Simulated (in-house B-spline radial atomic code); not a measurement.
**Cd⁴¹⁺: symmetry-violating constants of one valence electron**

How strongly does Cd⁴¹⁺ (core [He] 2s2 2p1/2^2) respond to a weak charge, an electron EDM and a larger nucleus? Each constant is a sum over states, at Dirac-Hartree-Fock, with RPA, and on Brueckner orbitals.

Method: Dirac-Hartree-Fock, RPA and Brueckner orbitals, sums over states, B-spline basis. Code: an in-house B-spline radial atomic code, version 1.

## 1. The atom as given

| Item | Value |
| --- | --- |
| element | cadmium (Z = 48) |
| charge | +41 |
| closed core | [He] 2s2 2p1/2^2 |
| nucleus | mass number 114, rms radius 4.609 fm |
| note | closed in jj coupling only |

## 2. The run

The run's settings:

```ini
basis_form = 2
Z = 48
core_configuration = [He] 2s2 2p-2
rms_radius = 4.6087
mass_number = 114
speed_of_light = 137.035999084
box_radius = 1.667
lmax = 6
intervals = 55
virtual_cutoff = 4608.0
```

On the command line:

```
> python run_mb.py task.json out
```

task.json holds these settings.

The program writes no log. Results of the run, from its result record (rounded, main fields):

```text
{
  "status": "converged",
  "levels_used [hartree]": {
    "3s1/2": [-106.9743, -107.0029],
    "4s1/2": [-58.86381, -58.87258],
    "5s1/2": [-37.13557, -37.13956],
    "3p1/2": [-104.9083, -104.937],
    "4p1/2": [-57.99301, -58.00135],
    "5p1/2": [-36.69735, -36.70108],
    "2p3/2": [-237.5843, -237.6711],
    "3p3/2": [-102.3858, -102.4135],
    "4p3/2": [-56.98807, -56.9976],
    "3d3/2": [-100.3705, -100.403],
    "4d3/2": [-56.18987, -56.19979],
    "5d3/2": [-35.80538, -35.80998],
    "3d5/2": [-99.42997, -99.49158],
    "4d5/2": [-55.8225, -55.84324],
    "5d5/2": [-35.62009, -35.62991]
  },
  "lowest_core_excitation [hartree]": 7.70394
}
```

It took 5.6 s on 1 thread of Arm Neoverse N1, shared host; peak memory 0.17 GiB.

Valence levels (eV):

| state | DHF | Brueckner | shift |
| --- | --- | --- | --- |
| 3s1/2 | -2910.92 | -2911.70 | -0.777 |
| 4s1/2 | -1601.77 | -1602.00 | -0.239 |
| 5s1/2 | -1010.51 | -1010.62 | -0.109 |
| 3p1/2 | -2854.70 | -2855.48 | -0.781 |
| 4p1/2 | -1578.07 | -1578.30 | -0.227 |
| 5p1/2 | -998.586 | -998.687 | -0.102 |
| 2p3/2 | -6465.00 | -6467.36 | -2.36 |
| 3p3/2 | -2786.06 | -2786.81 | -0.754 |
| 4p3/2 | -1550.72 | -1550.98 | -0.259 |

## 3. Weak-charge mixing

The record's fields for this part:

```text
{
  "pnc": [
    ["4s1/2", "3s1/2", 0.0032854, 0.0032607, 0.0032558],
    ["3d3/2", "3s1/2", 0.015835, 0.015779, 0.015771],
    ["4p1/2", "3p1/2", 0.0032985, 0.0033094, 0.0033092],
    ["2p3/2", "3p1/2", 0.0016908, 0.0014799, 0.0014812],
    ["5s1/2", "3s1/2", 0.0014774, 0.0014359, 0.0014336]
  ]
}
```

Size of E1 per unit weak charge (10⁻¹¹ e bohr):

| pair of states | DHF | RPA | Brueckner + RPA |
| --- | --- | --- | --- |
| 4s1/2 – 3s1/2 | 0.003285 | 0.003261 | 0.003256 |
| 3d3/2 – 3s1/2 | 0.01583 | 0.01578 | 0.01577 |
| 4p1/2 – 3p1/2 | 0.003299 | 0.003309 | 0.003309 |
| 2p3/2 – 3p1/2 | 0.001691 | 0.001480 | 0.001481 |
| 5s1/2 – 3s1/2 | 0.001477 | 0.001436 | 0.001434 |

## 4. T-violating constants

The record's fields for this part:

```text
{
  "edm": [
    ["3s1/2", 56.217, 55.883, 55.857, -0.27009, -0.26807, -0.26794],
    ["4s1/2", 105.14, 107.12, 107.01, -0.50602, -0.51475, -0.51426],
    ["3p1/2", -57.486, -57.212, -57.185, 0.27618, 0.27444, 0.27431],
    ["4p1/2", -106.83, -108.86, -108.76, 0.51416, 0.52315, 0.52265]
  ]
}
```

Enhancement factor of the electron EDM:

| state | DHF | RPA | Brueckner + RPA |
| --- | --- | --- | --- |
| 3s1/2 | 56.22 | 55.88 | 55.86 |
| 4s1/2 | 105.1 | 107.1 | 107.0 |
| 3p1/2 | -57.49 | -57.21 | -57.19 |
| 4p1/2 | -106.8 | -108.9 | -108.8 |

## 5. Field shifts

The record's fields for this part:

```text
{
  "field_shift [state, GHz/fm^2 (three levels)]": [
    ["3s1/2", 548.38, 540.81, 540.72],
    ["4s1/2", 225.61, 222.08, 222.04],
    ["3p1/2", 14.511, -10.387, -10.387],
    ["4p1/2", 6.2839, -3.3909, -3.3897],
    ["2p3/2", 0.0023842, -89.117, -89.16],
    ["3p3/2", 0.0008, -22.223, -22.234],
    ["3d3/2", 1.8987e-06, -14.737, -14.75],
    ["4d3/2", 1.1129e-06, -5.2419, -5.2432],
    ["3d5/2", 3.7219e-07, -14.019, -14.051],
    ["4d5/2", 2.1642e-07, -5.0317, -5.0357]
  ]
}
```

Field-shift constants (GHz/fm²):

| state | DHF | RPA | Brueckner + RPA |
| --- | --- | --- | --- |
| 3s1/2 | 548.4 | 540.8 | 540.7 |
| 4s1/2 | 225.6 | 222.1 | 222.0 |
| 3p1/2 | 14.51 | -10.39 | -10.39 |
| 4p1/2 | 6.284 | -3.391 | -3.390 |
| 2p3/2 | 0.002384 | -89.12 | -89.16 |
| 3p3/2 | 0.0008000 | -22.22 | -22.23 |
| 3d3/2 | 1.899e-06 | -14.74 | -14.75 |
| 4d3/2 | 1.113e-06 | -5.242 | -5.243 |

## 6. Outcome

| quantity | value |
| --- | --- |
| E1 (4s1/2 – 3s1/2) per unit weak charge | 0.003256 × 10⁻¹¹ e bohr |
| EDM enhancement, 3s1/2 | 55.86 |
| atomic EDM per C_SP and nucleon, 3s1/2 | -0.2679 × 10⁻²⁰ e cm |
| field shift, 3s1/2 | 540.7 GHz/fm² |

In words: For 4s1/2 – 3s1/2 core polarisation (RPA) moves the amplitude by -0.75 % and the Brueckner orbitals by a further -0.15 %. The EDM enhancement of 3s1/2 is 55.9, so in that state the EDM exceeds the electron's own. It is not the lowest valence state computed (2p3/2). These effects come from s and p1/2 electrons at the nucleus and grow steeply with Z. 2p3/2 has no density at the nucleus, so its DHF field shift is near zero; the RPA value, -89.1 GHz/fm², comes from the core's response and has the opposite sign to that of the s states. Breit, QED, the neutron skin and higher orders are left out.
